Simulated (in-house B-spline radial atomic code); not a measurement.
# Rn⁴⁺: a fraction of an electron moved 4f → 5f

Aim: the energy of Rn⁴⁺ as a fraction of an electron is moved 4f → 5f, to see how far it bends away from a straight line.

Method: scalar-relativistic (spin-free one-electron X2C) r2SCAN0, spin-polarised, spherical fractional occupations, Fermi nucleus, basis-set limit. Code: in-house B-spline radial atomic code version 1.

## (1) The system

* element: radon (Z = 86)
* charge: +4
* electrons: 82
* configuration: [Xe] 4f14 5d10 6s2 6p2
* Hamiltonian: scalar-relativistic (X2C)
* nucleus: Fermi, rms radius 5.691 fm

The outer shells:

[Xe] 4f14 5d10 6s2 6p2
```
[Xe] core
4f [↑↓][↑↓][↑↓][↑↓][↑↓][↑↓][↑↓]
5d [↑↓][↑↓][↑↓][↑↓][↑↓]
6s [↑↓]
6p [↑ ][↑ ][  ]
```

Where spins are not typed, each open shell is filled with up spins first.

## (2) The start, at fraction 0

Settings of the run:

```ini
Z = 86
electrons = 82.0
configuration = [Xe] 4f14 5d10 6s2 6p2
hamiltonian = x2c
method = r2scan0
spin_polarised = True
nucleus = fermi
rms_radius = 5.6915
mass_number = 222
atomic_mass = 222.017576017
speed_of_light = 137.035999084
```

Main fields of the result record, rounded:

```text
{
  "status": "converged",
  "scf [iteration, energy, orbital gradient]": [
    [1, -23558.6066156, 0.22],
    [2, -23558.6259298, 0.00295],
    [3, -23558.6259613, 0.0014],
    [4, -23558.6259659, 0.000684],
    [5, -23558.6259677, 5.94e-05],
    [6, -23558.6259677, 8.24e-06],
    [7, -23558.6259677, 1.7e-06],
    [8, -23558.6259677, 8.36e-07]
  ],
  "energy [hartree]": {"total": -23558.6259677, "kinetic": 27942.1460233, "nuclear": -59939.6876493, "coulomb": 8867.23736342, "exact_exchange": -105.530315219, "xc": -322.791389952},
  "orbitals [hartree, bohr; first row names the columns]": [
    ["name", "occ", "eps", "<r>", "<r^2>", "<1/r>", "r_max"],
    ["1s up", 1.0, -3619.5065, 0.014145, 0.00028587, 123.84, 0.0080871],
    ["1s down", 1.0, -3619.5026, 0.014145, 0.00028587, 123.84, 0.0080871],
    ["2s up", 1.0, -662.66056, 0.062289, 0.0046667, 29.381, 0.053198],
    ["2s down", 1.0, -662.6599, 0.062289, 0.0046666, 29.381, 0.053198],
    ["2p up", 3.0, -565.6264, 0.057261, 0.004032, 22.645, 0.044128],
    ["2p down", 3.0, -565.62378, 0.057262, 0.004032, 22.645, 0.044129],
    ["3s up", 1.0, -164.84879, 0.16238, 0.030329, 10.474, 0.1508],
    ["3s down", 1.0, -164.847, 0.16238, 0.030329, 10.474, 0.15081],
    ["3p up", 3.0, -137.08205, 0.16481, 0.031636, 8.7088, 0.15135],
    ["3p down", 3.0, -137.0794, 0.16481, 0.031636, 8.7087, 0.15135],
    ["3d up", 5.0, -108.83288, 0.15057, 0.026532, 7.9586, 0.12386],
    ["3d down", 5.0, -108.83109, 0.15057, 0.026531, 7.9586, 0.12386],
    ["4s up", 1.0, -41.139785, 0.35645, 0.14351, 4.3763, 0.33798],
    ["4s down", 1.0, -41.135414, 0.35645, 0.14351, 4.3761, 0.33799],
    ["4p up", 3.0, -31.926275, 0.37987, 0.16406, 3.7454, 0.35676],
    ["4p down", 3.0, -31.921474, 0.37987, 0.16406, 3.7452, 0.35678],
    ["4d up", 5.0, -21.298524, 0.39844, 0.18303, 3.3292, 0.36253],
    ["4d down", 5.0, -21.294602, 0.3984, 0.18299, 3.3295, 0.36253],
    ["5s up", 1.0, -9.3490793, 0.77232, 0.66716, 1.8373, 0.72225],
    ["5s down", 1.0, -9.3364988, 0.7729, 0.66814, 1.8356, 0.72256],
    ["5p up", 3.0, -6.6159776, 0.86909, 0.84902, 1.5541, 0.79909],
    ["5p down", 3.0, -6.6058976, 0.8694, 0.84916, 1.5526, 0.79977],
    ["4f up", 7.0, -9.9165031, 0.40715, 0.19615, 2.9492, 0.32175],
    ["4f down", 7.0, -9.9125991, 0.40708, 0.19608, 2.9496, 0.32175],
    ["5d up", 5.0, -3.4269534, 1.0686, 1.3038, 1.2288, 0.93338],
    ["5d down", 5.0, -3.4130944, 1.0612, 1.2825, 1.2354, 0.93274],
    ["6s up", 1.0, -2.3950052, 1.7649, 3.4661, 0.74474, 1.621],
    ["6s down", 1.0, -2.2784861, 1.7386, 3.3693, 0.76175, 1.6009],
    ["6p up", 2.0, -1.7104262, 2.0823, 4.8244, 0.61405, 1.9071]
  ],
  "sum_r [bohr^k]": {"-1": 728.9505, "1": 41.06944, "2": 42.24254}
}
```

Run time: 0.91 s. Hardware: 1 thread, shared host.

Meta-GGA runs start from a PBE run whose iterations are not counted.

## (3) 0.125 electron moved 4f → 5f

The settings differ from step 2 so:

```diff
@@ -2,3 +2,3 @@
 electrons = 82.0
-configuration = [Xe] 4f14 5d10 6s2 6p2
+configuration = [Xe] 4f13.875 5d10 5f0.125 6s2 6p2
 hamiltonian = x2c
```

Results of the run:

```text
{
  "status": "converged",
  "iterations": 8,
  "energy [hartree]": {"total": -23557.4870128, "kinetic": 27941.245299, "nuclear": -59929.9923414, "coulomb": 8859.34657339, "exact_exchange": -105.441955383, "xc": -322.644588434},
  "orbitals [hartree, bohr; first row names the columns]": [
    ["name", "occ", "eps", "<r>"],
    ["1s up", 1.0, -3619.6216, 0.014145],
    ["1s down", 1.0, -3619.6177, 0.014145],
    ["2s up", 1.0, -662.78374, 0.062289],
    ["2s down", 1.0, -662.78289, 0.062289],
    ["2p up", 3.0, -565.74874, 0.057262],
    ["2p down", 3.0, -565.74593, 0.057262],
    ["3s up", 1.0, -164.98468, 0.16238],
    ["3s down", 1.0, -164.97594, 0.16238],
    ["3p up", 3.0, -137.21785, 0.16481],
    ["3p down", 3.0, -137.20777, 0.16481],
    ["3d up", 5.0, -108.96783, 0.15057],
    ["3d down", 5.0, -108.95952, 0.15056],
    ["4s up", 1.0, -41.257984, 0.35633],
    ["4s down", 1.0, -41.242883, 0.35634],
    ["4p up", 3.0, -32.039965, 0.37969],
    ["4p down", 3.0, -32.024592, 0.37971],
    ["4d up", 5.0, -21.408954, 0.39813],
    ["4d down", 5.0, -21.393475, 0.39813],
    ["5s up", 1.0, -9.4068818, 0.7711],
    ["5s down", 1.0, -9.3909044, 0.77175],
    ["5p up", 3.0, -6.6655952, 0.86726],
    ["5p down", 3.0, -6.6525232, 0.86761],
    ["4f up", 7.0, -10.027833, 0.4064],
    ["4f down", 6.875, -10.004294, 0.40646],
    ["5d up", 5.0, -3.464956, 1.0646],
    ["5d down", 5.0, -3.4478507, 1.0572],
    ["5f up", 0.125, -0.85542746, 2.1057],
    ["6s up", 1.0, -2.4119862, 1.7586],
    ["6s down", 1.0, -2.2917736, 1.7334],
    ["6p up", 2.0, -1.7231962, 2.0746]
  ],
  "sum_r [bohr^k]": {"-1": 728.8381, "1": 41.18771, "2": 42.62273},
  "energy_minus_base [hartree]": 1.13895493
}
```

Wall time 0.65 s (1 thread, shared host).

energy_minus_base is the energy less that of the reference run.

## (4) 0.25 electron moved 4f → 5f

The settings differ from step 3 so:

```diff
@@ -2,3 +2,3 @@
 electrons = 82.0
-configuration = [Xe] 4f13.875 5d10 5f0.125 6s2 6p2
+configuration = [Xe] 4f13.75 5d10 5f0.25 6s2 6p2
 hamiltonian = x2c
```

Results of the run:

```text
{
  "status": "converged",
  "iterations": 8,
  "energy [hartree]": {"total": -23556.3387239, "kinetic": 27940.335455, "nuclear": -59920.3309141, "coulomb": 8851.51126382, "exact_exchange": -105.355183354, "xc": -322.499345308},
  "orbitals [hartree, bohr; first row names the columns]": [
    ["name", "occ", "eps", "<r>"],
    ["1s up", 1.0, -3619.7362, 0.014145],
    ["1s down", 1.0, -3619.7323, 0.014145],
    ["2s up", 1.0, -662.90653, 0.06229],
    ["2s down", 1.0, -662.9055, 0.06229],
    ["2p up", 3.0, -565.8707, 0.057263],
    ["2p down", 3.0, -565.86768, 0.057263],
    ["3s up", 1.0, -165.12019, 0.16238],
    ["3s down", 1.0, -165.10445, 0.16237],
    ["3p up", 3.0, -137.35327, 0.16482],
    ["3p down", 3.0, -137.3357, 0.16481],
    ["3d up", 5.0, -109.10239, 0.15057],
    ["3d down", 5.0, -109.08753, 0.15056],
    ["4s up", 1.0, -41.375602, 0.35621],
    ["4s down", 1.0, -41.349718, 0.35623],
    ["4p up", 3.0, -32.153053, 0.37951],
    ["4p down", 3.0, -32.127059, 0.37954],
    ["4d up", 5.0, -21.518785, 0.39783],
    ["4d down", 5.0, -21.491696, 0.39785],
    ["5s up", 1.0, -9.4639608, 0.76989],
    ["5s down", 1.0, -9.4445239, 0.77061],
    ["5p up", 3.0, -6.7145342, 0.86546],
    ["5p down", 3.0, -6.6983859, 0.86584],
    ["4f up", 7.0, -10.138651, 0.40566],
    ["4f down", 6.75, -10.09537, 0.40585],
    ["5d up", 5.0, -3.502412, 1.0606],
    ["5d down", 5.0, -3.4819528, 1.0532],
    ["5f up", 0.25, -0.87159285, 2.0821],
    ["6s up", 1.0, -2.4284657, 1.7525],
    ["6s down", 1.0, -2.3045549, 1.7282],
    ["6p up", 2.0, -1.7354483, 2.0669]
  ],
  "sum_r [bohr^k]": {"-1": 728.7262, "1": 41.30134, "2": 42.97747},
  "energy_minus_base [hartree]": 2.28724385
}
```

It took 0.45 s on 1 thread, shared host.

## (5) 0.375 electron moved 4f → 5f

The settings differ from step 4 so:

```diff
@@ -2,3 +2,3 @@
 electrons = 82.0
-configuration = [Xe] 4f13.75 5d10 5f0.25 6s2 6p2
+configuration = [Xe] 4f13.625 5d10 5f0.375 6s2 6p2
 hamiltonian = x2c
```

Results of the run:

```text
{
  "status": "converged",
  "iterations": 8,
  "energy [hartree]": {"total": -23555.1810709, "kinetic": 27939.4162125, "nuclear": -59910.7102812, "coulomb": 8843.73871022, "exact_exchange": -105.2700334, "xc": -322.355679138},
  "orbitals [hartree, bohr; first row names the columns]": [
    ["name", "occ", "eps", "<r>"],
    ["1s up", 1.0, -3619.8505, 0.014145],
    ["1s down", 1.0, -3619.8465, 0.014145],
    ["2s up", 1.0, -663.02885, 0.06229],
    ["2s down", 1.0, -663.02764, 0.06229],
    ["2p up", 3.0, -565.99219, 0.057263],
    ["2p down", 3.0, -565.98897, 0.057263],
    ["3s up", 1.0, -165.25523, 0.16238],
    ["3s down", 1.0, -165.23243, 0.16237],
    ["3p up", 3.0, -137.48822, 0.16482],
    ["3p down", 3.0, -137.46308, 0.1648],
    ["3d up", 5.0, -109.23649, 0.15058],
    ["3d down", 5.0, -109.21501, 0.15056],
    ["4s up", 1.0, -41.492544, 0.35609],
    ["4s down", 1.0, -41.455821, 0.35612],
    ["4p up", 3.0, -32.265444, 0.37933],
    ["4p down", 3.0, -32.228779, 0.37938],
    ["4d up", 5.0, -21.627921, 0.39752],
    ["4d down", 5.0, -21.589171, 0.39758],
    ["5s up", 1.0, -9.5202278, 0.76868],
    ["5s down", 1.0, -9.4972659, 0.76947],
    ["5p up", 3.0, -6.7627106, 0.86367],
    ["5p down", 3.0, -6.7433961, 0.86408],
    ["4f up", 7.0, -10.248865, 0.40493],
    ["4f down", 6.625, -10.185734, 0.40524],
    ["5d up", 5.0, -3.539244, 1.0567],
    ["5d down", 5.0, -3.5153146, 1.0494],
    ["5f up", 0.375, -0.88709935, 2.0565],
    ["6s up", 1.0, -2.4444151, 1.7466],
    ["6s down", 1.0, -2.3167755, 1.7232],
    ["6p up", 2.0, -1.7472051, 2.0592]
  ],
  "sum_r [bohr^k]": {"-1": 728.6147, "1": 41.40996, "2": 43.30504},
  "energy_minus_base [hartree]": 3.4448968
}
```

Wall time 0.44 s (1 thread, shared host).

## (6) 0.5 electron moved 4f → 5f

The settings differ from step 5 so:

```diff
@@ -2,3 +2,3 @@
 electrons = 82.0
-configuration = [Xe] 4f13.625 5d10 5f0.375 6s2 6p2
+configuration = [Xe] 4f13.5 5d10 5f0.5 6s2 6p2
 hamiltonian = x2c
```

Results of the run:

```text
{
  "status": "converged",
  "iterations": 8,
  "energy [hartree]": {"total": -23554.0140771, "kinetic": 27938.4875147, "nuclear": -59901.1311141, "coulomb": 8836.02961819, "exact_exchange": -105.186530769, "xc": -322.213565056},
  "orbitals [hartree, bohr; first row names the columns]": [
    ["name", "occ", "eps", "<r>"],
    ["1s up", 1.0, -3619.9642, 0.014145],
    ["1s down", 1.0, -3619.9602, 0.014145],
    ["2s up", 1.0, -663.15069, 0.062291],
    ["2s down", 1.0, -663.1493, 0.06229],
    ["2p up", 3.0, -566.11321, 0.057264],
    ["2p down", 3.0, -566.10978, 0.057263],
    ["3s up", 1.0, -165.38978, 0.16238],
    ["3s down", 1.0, -165.35986, 0.16237],
    ["3p up", 3.0, -137.62267, 0.16482],
    ["3p down", 3.0, -137.58992, 0.1648],
    ["3d up", 5.0, -109.3701, 0.15058],
    ["3d down", 5.0, -109.34194, 0.15055],
    ["4s up", 1.0, -41.608796, 0.35597],
    ["4s down", 1.0, -41.56118, 0.35601],
    ["4p up", 3.0, -32.377126, 0.37915],
    ["4p down", 3.0, -32.329741, 0.37922],
    ["4d up", 5.0, -21.736353, 0.39721],
    ["4d down", 5.0, -21.685888, 0.39731],
    ["5s up", 1.0, -9.5756764, 0.76749],
    ["5s down", 1.0, -9.5491225, 0.76834],
    ["5p up", 3.0, -6.8101196, 0.86191],
    ["5p down", 3.0, -6.7875472, 0.86235],
    ["4f up", 7.0, -10.358464, 0.4042],
    ["4f down", 6.5, -10.275374, 0.40464],
    ["5d up", 5.0, -3.5754471, 1.0529],
    ["5d down", 5.0, -3.54793, 1.0456],
    ["5f up", 0.5, -0.90216065, 2.0304],
    ["6s up", 1.0, -2.459848, 1.7408],
    ["6s down", 1.0, -2.3284408, 1.7183],
    ["6p up", 2.0, -1.7584974, 2.0516]
  ],
  "sum_r [bohr^k]": {"-1": 728.5037, "1": 41.51372, "2": 43.60672},
  "energy_minus_base [hartree]": 4.61189069
}
```

Wall time 0.5 s (1 thread, shared host).

[end of part 1 of 2]
